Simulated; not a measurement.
**C4H6F3NO: geometry at several levels**

Aim: geometry at several levels, for C4H6F3NO, with the cost of each level.

Computed with an electronic-structure code (the levels named in each step, unless a step's input says otherwise).

### Step 1. The structure to begin with

Bond lengths: C1–N2 1.448 Å, N2–C3 1.445 Å, N2–C4 1.338 Å, C4–O5 1.210 Å, C4–C6 1.555 Å, C6–F7 1.327 Å, C6–F8 1.346 Å, C6–F9 1.347 Å, C1–H10 1.091 Å, C1–H11 1.088 Å, C1–H12 1.091 Å, C3–H13 1.093 Å, C3–H14 1.090 Å, C3–H15 1.086 Å. Angles (14 of 24 angles, heavy atoms first): C1–N2–C3 115.3°, C1–N2–C4 118.2°, C3–N2–C4 126.3°, N2–C4–O5 125.4°, N2–C4–C6 115.9°, O5–C4–C6 118.6°, C4–C6–F7 110.7°, C4–C6–F8 112.7°, C4–C6–F9 112.7°, F7–C6–F8 107.0°, F7–C6–F9 107.0°, F8–C6–F9 106.5°, N2–C1–H10 109.9°, N2–C1–H11 108.6°.

As a file:

```xyz
15

C    -2.6257    0.8790    0.3725
N    -1.4431    0.0725    0.1522
C    -1.6930   -1.3040   -0.2110
C    -0.2491    0.6743    0.2053
O    -0.0607    1.8366    0.4851
C     0.9790   -0.2213   -0.1248
F     2.0920    0.5006   -0.1527
F     0.8728   -0.8264   -1.3230
F     1.1663   -1.1999    0.7817
H    -3.2694    0.8407   -0.5071
H    -2.3156    1.9056    0.5537
H    -3.1759    0.5076    1.2379
H    -1.9049   -1.3876   -1.2803
H    -2.5621   -1.6531    0.3460
H    -0.8558   -1.9513    0.0321
```

### Step 2. A rough first relaxation, PBE-D4/def2-SVP

This run stands in another session on the same molecule. It ended at:

```xyz
15

C    -2.6296    0.8949    0.3372
N    -1.4535    0.0684    0.1147
C    -1.7158   -1.3247   -0.2072
C    -0.2267    0.6761    0.1851
O    -0.0476    1.8605    0.4427
C     1.0180   -0.2217   -0.0910
F     2.1310    0.5066   -0.0110
F     0.9670   -0.7787   -1.3300
F     1.1139   -1.2364    0.8100
H    -3.2792    0.9013   -0.5648
H    -2.2955    1.9242    0.5583
H    -3.2239    0.5046    1.1911
H    -2.2438   -1.4099   -1.1830
H    -2.3688   -1.7722    0.5732
H    -0.7908   -1.9196   -0.2579
```

### Step 3. Relaxation, HF/STO-3G

input.yaml reads:

```yaml
crystal:
  periodic: [false, false, false]
  atoms:
    - { symbol: C, position_ang: [-2.62958079, 0.89490091, 0.33715509] }
    - { symbol: "N", position_ang: [-1.45350707, 0.06839659, 0.11471749] }
    - { symbol: C, position_ang: [-1.71583654, -1.32468174, -0.20716347] }
    - { symbol: C, position_ang: [-0.22670336, 0.67606615, 0.18508968] }
    - { symbol: O, position_ang: [-0.04756124, 1.86047646, 0.44272754] }
    - { symbol: C, position_ang: [1.01803281, -0.22170534, -0.0909852] }
    - { symbol: F, position_ang: [2.1310065, 0.50661652, -0.01095701] }
    - { symbol: F, position_ang: [0.96700454, -0.77873137, -1.33002047] }
    - { symbol: F, position_ang: [1.11390492, -1.23642826, 0.81000223] }
    - { symbol: H, position_ang: [-3.27918527, 0.901272, -0.56484045] }
    - { symbol: H, position_ang: [-2.2955181, 1.92419328, 0.55827817] }
    - { symbol: H, position_ang: [-3.22394355, 0.50456198, 1.19106061] }
    - { symbol: H, position_ang: [-2.24382085, -1.40987068, -1.1829707] }
    - { symbol: H, position_ang: [-2.36879781, -1.7721918, 0.5732488] }
    - { symbol: H, position_ang: [-0.79076419, -1.9195747, -0.2579123] }
basis:
  gaussian: { orbitals: STO-3G }
hamiltonian:
  xc: hf
relax:
  f_tol: 0.004
  max_steps: 150
```

Launch:

```sh
dft run input.yaml --threads 4 --pin off --max-ram 10240MiB --backend cpu --events-out ev --progress --plain --runs-dir out
```

Standard output, shortened:

```text
Warning: RAYON_NUM_THREADS=4 ignored (pool sized by the plan → 4); use --threads N
[...]
Functional definition: HF
[...]
804 factors; integrals over basis functions are off by at most 1.3e-5 eV
[...]
mean field -15641.17715681 eV, -574.8026585423 hartree, gradient 1.5e-5 eV, S^2 0.000000; 0 other end points of the search recorded, 0 dependent functions left out
[...]
reference -15641.17715681 eV, -574.8026585423 hartree; 36, 36 occupied and 15, 15 virtual orbitals, 804 factors
relax step   1: F+E_penalty+E_count = -15641.17715681 eV  Δ(F+E_penalty+E_count) = +0.000e0 eV  max|allowed force component| = 1.888e0 eV/Å  Δτ_max = 0.0000 Å  (30 SCF iters, accepted)
[...]
Atom 7 at     0.997060    -0.901651    -1.345234 Å, force    -0.000450     0.001180     0.001475 eV/Å
Atom 8 at     1.143699    -1.186871     0.853290 Å, force    -0.000501     0.000002    -0.000195 eV/Å
Atom 9 at    -3.011456     1.131657    -0.548097 Å, force     0.000318    -0.000228     0.001041 eV/Å
Atom 10 at    -2.387315     1.816445     0.961548 Å, force     0.000491    -0.001202    -0.000643 eV/Å
Atom 11 at    -3.439314     0.389936     1.004911 Å, force     0.001275     0.000475    -0.000445 eV/Å
Atom 12 at    -1.935104    -1.284452    -1.229781 Å, force     0.000084     0.000249     0.001272 eV/Å
Atom 13 at    -2.567247    -1.764851     0.352486 Å, force     0.001693     0.000170    -0.000946 eV/Å
Atom 14 at    -0.852523    -1.973513    -0.003822 Å, force    -0.000725     0.001054    -0.000038 eV/Å
Dipole moment:    -0.440291    -0.263851    -0.079172 e Å
```

It took 16 s on 4 threads of Arm Neoverse V1, shared host; peak memory 0.14 GiB.

Relaxation path:

| step | E - E(step 1) (eV) | largest force component (eV/Å) |
| --- | --- | --- |
| 1 | 0.0000 | 1.8884 |
| 2 | -0.1775 | 0.5478 |
| 3 | -0.1863 | 0.0754 |
| 4 | -0.1873 | 0.0677 |
| 5 | -0.1902 | 0.1675 |
| 6 | -0.1592 | 0.9400 |
| 7 | -0.2015 | 0.2886 |
| 8 | -0.2145 | 0.3702 |
| 9 | -0.2335 | 0.1014 |
| 10 | -0.2379 | 0.2999 |
| 11 | -0.2431 | 0.1100 |
| 12 | -0.2442 | 0.1197 |
| 13 | -0.2448 | 0.0996 |
| 14 | -0.2452 | 0.0911 |
| 15 | -0.2455 | 0.0199 |
| 16 | -0.2456 | 0.0129 |
| 17 | -0.2456 | 0.0046 |
| 18 | -0.2456 | 0.0020 |

Step 1 is the start. Step 6 was tried and not accepted.

Before: Bond lengths: C1–N2 1.455 Å, N2–C3 1.454 Å, N2–C4 1.371 Å, C4–O5 1.225 Å, C4–C6 1.559 Å, C6–F7 1.333 Å, C6–F8 1.359 Å, C6–F9 1.360 Å, C1–H10 1.112 Å, C1–H11 1.105 Å, C1–H12 1.111 Å, C3–H13 1.113 Å, C3–H14 1.112 Å, C3–H15 1.101 Å. Angles (14 of 24 angles, heavy atoms first): C1–N2–C3 115.6°, C1–N2–C4 117.6°, C3–N2–C4 126.7°, N2–C4–O5 124.8°, N2–C4–C6 116.7°, O5–C4–C6 118.5°, C4–C6–F7 110.0°, C4–C6–F8 111.5°, C4–C6–F9 111.6°, F7–C6–F8 108.1°, F7–C6–F9 108.0°, F8–C6–F9 107.5°, N2–C1–H10 110.6°, N2–C1–H11 108.4°.

After: Bond lengths: C1–N2 1.479 Å, N2–C3 1.480 Å, N2–C4 1.433 Å, C4–O5 1.218 Å, C4–C6 1.596 Å, C6–F7 1.370 Å, C6–F8 1.375 Å, C6–F9 1.373 Å, C1–H10 1.093 Å, C1–H11 1.088 Å, C1–H12 1.089 Å, C3–H13 1.093 Å, C3–H14 1.089 Å, C3–H15 1.088 Å. Angles (14 of 24 angles, heavy atoms first): C1–N2–C3 114.0°, C1–N2–C4 113.9°, C3–N2–C4 118.4°, N2–C4–O5 123.8°, N2–C4–C6 115.9°, O5–C4–C6 120.2°, C4–C6–F7 109.1°, C4–C6–F8 111.5°, C4–C6–F9 111.7°, F7–C6–F8 108.1°, F7–C6–F9 108.4°, F8–C6–F9 107.9°, N2–C1–H10 112.4°, N2–C1–H11 109.1°.

(Part 1 of 3 ends here.)
